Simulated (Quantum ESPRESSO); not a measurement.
# Mo (Im-3m) in Quantum ESPRESSO: a series of runs

The runs below take Mo through single point, with LDA, PBE, PBEsol.

All numbers are computed with Quantum ESPRESSO 7.5; they aren't measurements. Logs are shortened: lines on timing, memory, paths and dates and some standing lists are left out, and cuts for length are marked.

**1. The structure**

It takes space group Im-3m (No. 229, cubic). The conventional cell has a = 3.240 Å, b = 3.240 Å, c = 3.240 Å, α = 90.00°, β = 90.00°, γ = 90.00°. Around Mo (site symmetry m-3m) lie 8 Mo at 2.81 Å.

The cell was built by a generator and needn't be a form met in nature.

**2. Single point, LDA**

The input, pw.in:

```
&CONTROL
  calculation = 'scf'
  prefix = 'pwscf'
  outdir = './tmp'
  pseudo_dir = './pseudo'
  tprnfor = .true.
  tstress = .true.
  disk_io = 'nowf'
/
&SYSTEM
  ibrav = 0
  nat = 1
  ntyp = 1
  ecutwfc = 45
  ecutrho = 360
  nbnd = 13
  occupations = 'smearing'
  smearing = 'mp'
  degauss = 0.00734986
/
&ELECTRONS
  conv_thr = 2d-10
  electron_maxstep = 120
  mixing_beta = 0.5
/
ATOMIC_SPECIES
Mo    95.9500 mo_lda_v1.uspp.F.UPF
CELL_PARAMETERS angstrom
  -1.6200000000    1.6200000000    1.6200000000
   1.6200000000   -1.6200000000    1.6200000000
   1.6200000000    1.6200000000   -1.6200000000
ATOMIC_POSITIONS crystal
Mo     0.0000000000    0.0000000000    0.0000000000
K_POINTS automatic
18 18 18 0 0 0
```

Potentials or basis: GBRV 1.5 LDA.

Started as:

```bash
$ OMP_NUM_THREADS=1 pw.x -in pw.in > pw.out
```

pw.out:

```text
This program is part of the open-source Quantum ESPRESSO suite
     for quantum simulation of materials; please cite
         "P. Giannozzi et al., J. Phys.:Condens. Matter 21 395502 (2009);
         "P. Giannozzi et al., J. Phys.:Condens. Matter 29 465901 (2017);
         "P. Giannozzi et al., J. Chem. Phys. 152 154105 (2020);
     in publications or presentations arising from this work. More details at

     Message from routine setup:
     using ibrav=0 with symmetry is DISCOURAGED, use correct ibrav instead

     G-vector sticks info
     --------------------
     sticks:   dense  smooth     PW     G-vecs:    dense   smooth      PW
     Sum         749     383    155                13115     4729    1205

     Using Slab Decomposition

     bravais-lattice index     =            0
     lattice parameter (alat)  =       5.3024  a.u.
     unit-cell volume          =     114.7629 (a.u.)^3
     number of atoms/cell      =            1
     number of atomic types    =            1
     number of electrons       =        14.00
     number of Kohn-Sham states=           13
     kinetic-energy cutoff     =      45.0000  Ry
     charge density cutoff     =     360.0000  Ry
     scf convergence threshold =      2.0E-10
     mixing beta               =       0.5000
     number of iterations used =            8  plain     mixing
     Exchange-correlation= SLA  PZ   NOGX NOGC
                           (   1   1   0   0   0   0   0)

     celldm(1)=   5.302425  celldm(2)=   0.000000  celldm(3)=   0.000000
     celldm(4)=   0.000000  celldm(5)=   0.000000  celldm(6)=   0.000000

     crystal axes: (cart. coord. in units of alat)
               a(1) = (  -0.577350   0.577350   0.577350 )
               a(2) = (   0.577350  -0.577350   0.577350 )
               a(3) = (   0.577350   0.577350  -0.577350 )

     reciprocal axes: (cart. coord. in units 2 pi/alat)
               b(1) = ( -0.000000  0.866025  0.866025 )
               b(2) = (  0.866025 -0.000000  0.866025 )
               b(3) = (  0.866025  0.866025  0.000000 )

     PseudoPot. # 1 for Mo read from file:
     mo_lda_v1.uspp.F.UPF
     Pseudo is Ultrasoft + core correction, Zval = 14.0
     Generated by new atomic code, or converted to UPF format
     Using radial grid of  889 points,  6 beta functions with:
                l(1) =   0
                l(2) =   0
                l(3) =   1
                l(4) =   1
                l(5) =   2
                l(6) =   2
     Q(r) pseudized with  6 coefficients,  rinner =    1.000   1.000   1.000
                                                       1.000   1.000

     atomic species   valence    mass     pseudopotential
     Mo               14.00    95.95000     Mo( 1.00)

     48 Sym. Ops., with inversion, found

   Cartesian axes

     site n.     atom                  positions (alat units)
         1        Mo     tau(   1) = (   0.0000000   0.0000000   0.0000000  )

     number of k points=   195  Methfessel-Paxton smearing, width (Ry)=  0.0073

     Number of k-points >= 100: set verbosity='high' to print them.

     Dense  grid:    13115 G-vectors     FFT dimensions: (  32,  32,  32)

     Smooth grid:     4729 G-vectors     FFT dimensions: (  24,  24,  24)

     Initial potential from superposition of free atoms

     starting charge      13.9991, renormalised to      14.0000

     negative rho (up, down):  1.580E-05 0.000E+00
     Starting wfcs are   13 randomized atomic wfcs

     Self-consistent Calculation

     iteration #  1     ecut=    45.00 Ry     beta= 0.50
     Davidson diagonalization with overlap
     ethr =  1.00E-02,  avg # of iterations =  3.9

     Threshold (ethr) on eigenvalues was too large:
     Diagonalizing with lowered threshold

     Davidson diagonalization with overlap
     ethr =  3.05E-04,  avg # of iterations =  1.7

     negative rho (up, down):  5.587E-05 0.000E+00

     total energy              =    -139.47712666 Ry
     estimated scf accuracy    <       0.04288257 Ry

     iteration #  2     ecut=    45.00 Ry     beta= 0.50
     Davidson diagonalization with overlap
     ethr =  3.06E-04,  avg # of iterations =  2.0

     negative rho (up, down):  5.970E-05 0.000E+00

     total energy              =    -139.48508120 Ry
     estimated scf accuracy    <       0.00115566 Ry

     iteration #  3     ecut=    45.00 Ry     beta= 0.50
     Davidson diagonalization with overlap
     ethr =  8.25E-06,  avg # of iterations =  2.6

     negative rho (up, down):  5.926E-05 0.000E+00

     total energy              =    -139.48509350 Ry
     estimated scf accuracy    <       0.00023598 Ry

     iteration #  4     ecut=    45.00 Ry     beta= 0.50
     Davidson diagonalization with overlap
     ethr =  1.69E-06,  avg # of iterations =  1.4

     negative rho (up, down):  5.880E-05 0.000E+00

     total energy              =    -139.48510094 Ry
     estimated scf accuracy    <       0.00000290 Ry

     iteration #  5     ecut=    45.00 Ry     beta= 0.50
     Davidson diagonalization with overlap
     ethr =  2.07E-08,  avg # of iterations =  2.8

     negative rho (up, down):  5.840E-05 0.000E+00

     total energy              =    -139.48510281 Ry
     estimated scf accuracy    <       0.00000034 Ry

     iteration #  6     ecut=    45.00 Ry     beta= 0.50
     Davidson diagonalization with overlap
     ethr =  2.41E-09,  avg # of iterations =  1.8

     negative rho (up, down):  5.809E-05 0.000E+00

     total energy              =    -139.48510282 Ry
     estimated scf accuracy    <       0.00000006 Ry

     iteration #  7     ecut=    45.00 Ry     beta= 0.50
     Davidson diagonalization with overlap
     ethr =  4.30E-10,  avg # of iterations =  2.0

     negative rho (up, down):  5.805E-05 0.000E+00

     total energy              =    -139.48510283 Ry
     estimated scf accuracy    <          2.5E-10 Ry

     iteration #  8     ecut=    45.00 Ry     beta= 0.50
     Davidson diagonalization with overlap
     ethr =  1.76E-12,  avg # of iterations =  3.1

     negative rho (up, down):  5.805E-05 0.000E+00

     End of self-consistent calculation

     Number of k-points >= 100: set verbosity='high' to print the bands.

     the Fermi energy is    19.0770 ev

!    total energy              =    -139.48510283 Ry
     estimated scf accuracy    <          9.7E-11 Ry
     smearing contrib. (-TS)   =      -0.00000877 Ry
     internal energy E=F+TS    =    -139.48509406 Ry

     The total energy is F=E-TS. E is the sum of the following terms:
     one-electron contribution =     -22.84378785 Ry
     hartree contribution      =      18.96315289 Ry
     xc contribution           =     -19.10548265 Ry
     ewald contribution        =    -116.49897645 Ry

     convergence has been achieved in   8 iterations

     negative rho (up, down):  5.805E-05 0.000E+00

     Forces acting on atoms (cartesian axes, Ry/au):

     atom    1 type  1   force =     0.00000000    0.00000000    0.00000000

     Total force =     0.000000     Total SCF correction =     0.000000

     Computing stress (Cartesian axis) and pressure

     negative rho (up, down):  5.805E-05 0.000E+00
          total   stress  (Ry/bohr**3)                   (kbar)     P=     -280.43
  -0.00190631   0.00000000   0.00000000         -280.43        0.00        0.00
   0.00000000  -0.00190631   0.00000000            0.00     -280.43        0.00
   0.00000000   0.00000000  -0.00190631            0.00        0.00     -280.43

=------------------------------------------------------------------------------=
   JOB DONE.
=------------------------------------------------------------------------------=
```

It took 12 s on 1 thread of Intel Xeon 6975P-C (Granite Rapids), shared host; peak memory 0.1 GiB.

What came out:

```yaml
Free_energy: -1897.7915 eV
Pressure: -28.0 GPa
Band_gap_on_the_k_mesh: none (metal or under the smearing width)
```

Levels at points of the mesh, in eV from the Fermi level:
```tsv
k point	band 3	band 4	band 5	band 6	band 7	band 8	band 9	band 10	band 11	band 12
(0.00, 0.00, 0.00)	-34.62	-34.62	-6.95	-1.21	-1.21	-1.21	1.48	1.48	14.65	14.65
(0.00, 0.00, -0.50)	-34.97	-34.63	-4.84	-3.02	1.38	1.47	2.03	4.22	10.35	11.77
(-0.50, -0.50, -0.50)	-35.38	-35.38	-4.84	-4.84	3.55	3.55	3.55	8.41	8.41	8.41
```

Caveat: the pressure on the cell as given is tens of GPa.

**3. Single point, PBE**

pw.in: that of step 2 with these lines changed.

```diff
@@ -26,3 +26,3 @@
 ATOMIC_SPECIES
-Mo    95.9500 mo_lda_v1.uspp.F.UPF
+Mo    95.9500 mo_pbe_v1.uspp.F.UPF
 CELL_PARAMETERS angstrom
```

Potentials or basis: GBRV 1.5 PBE.

Started as:

```bash
$ OMP_NUM_THREADS=1 pw.x -in pw.in > pw.out
```

Wall time 25 s (1 thread of Intel Xeon Platinum 8488C (Sapphire Rapids), shared host); peak memory 0.1 GiB.

Results (log left out):

```
Free energy            : -1895.7365 eV
Pressure               : -17.2 GPa
Band gap on the k mesh : none (metal or under the smearing width)
```

Levels at points of the mesh, in eV from the Fermi level:
| k point | band 4 | band 5 | band 6 | band 7 | band 8 | band 9 | band 10 | band 11 |
| --- | --- | --- | --- | --- | --- | --- | --- | --- |
| (0.00, 0.00, 0.00) | -34.73 | -6.93 | -1.20 | -1.20 | -1.20 | 1.51 | 1.51 | 14.63 |
| (0.00, 0.00, -0.50) | -34.74 | -4.82 | -3.01 | 1.35 | 1.50 | 2.06 | 4.18 | 10.39 |
| (-0.50, -0.50, -0.50) | -35.48 | -4.81 | -4.81 | 3.52 | 3.52 | 3.52 | 8.44 | 8.44 |

Caveat: so large a pressure means that the cell lies far from this level's equilibrium, or that cutoff or potentials fall short.

**4. Single point, PBEsol**

pw.in: that of step 3 with these lines changed.

```diff
@@ -26,3 +26,3 @@
 ATOMIC_SPECIES
-Mo    95.9500 mo_pbe_v1.uspp.F.UPF
+Mo    95.9500 mo_pbesol_v1.uspp.F.UPF
 CELL_PARAMETERS angstrom
```

Potentials or basis: GBRV 1.5 PBEsol.

Started as:

```bash
$ OMP_NUM_THREADS=1 pw.x -in pw.in > pw.out
```

Run time: 10 s. Hardware: 1 thread of Intel Xeon 6975P-C (Granite Rapids), shared host; peak memory 0.1 GiB.

Results (log left out):

* Free energy: -1895.6799 eV
* Pressure: -24.1 GPa
* Band gap on the k mesh: none (metal or under the smearing width)

Levels at points of the mesh, in eV from the Fermi level:
| k point | band 3 | band 4 | band 5 | band 6 | band 7 | band 8 | band 9 | band 10 | band 11 | band 12 |
| --- | --- | --- | --- | --- | --- | --- | --- | --- | --- | --- |
| (0.00, 0.00, 0.00) | -34.66 | -34.66 | -6.97 | -1.20 | -1.20 | -1.20 | 1.50 | 1.50 | 14.61 | 14.61 |
| (0.00, 0.00, -0.50) | -35.01 | -34.66 | -4.84 | -3.02 | 1.33 | 1.50 | 2.06 | 4.22 | 10.38 | 11.73 |
| (-0.50, -0.50, -0.50) | -35.41 | -35.41 | -4.83 | -4.83 | 3.56 | 3.56 | 3.56 | 8.40 | 8.40 | 8.40 |

Caveat: so large a pressure means that the cell lies far from this level's equilibrium, or that cutoff or potentials fall short.

**5. Summary**

```csv
level,potentials or basis,form of the LDA correlation,gap on the mesh (eV),pressure (GPa)
LDA,GBRV 1.5 LDA,PZ81,none,-28.0
PBE,GBRV 1.5 PBE,-,none,-17.2
PBEsol,GBRV 1.5 PBEsol,-,none,-24.1
```

Alike in all rows: task single point; no spin polarisation; cell as given; k mesh 18 × 18 × 18; cutoff (eV) 612; smearing methfessel-paxton 0.1 eV.

Caveats: so large a pressure means that the cell lies far from this level's equilibrium, or that cutoff or potentials fall short (some runs); the pressure on the cell as given is tens of GPa (some runs).

Absolute energies hang on the potentials; compare differences alone.
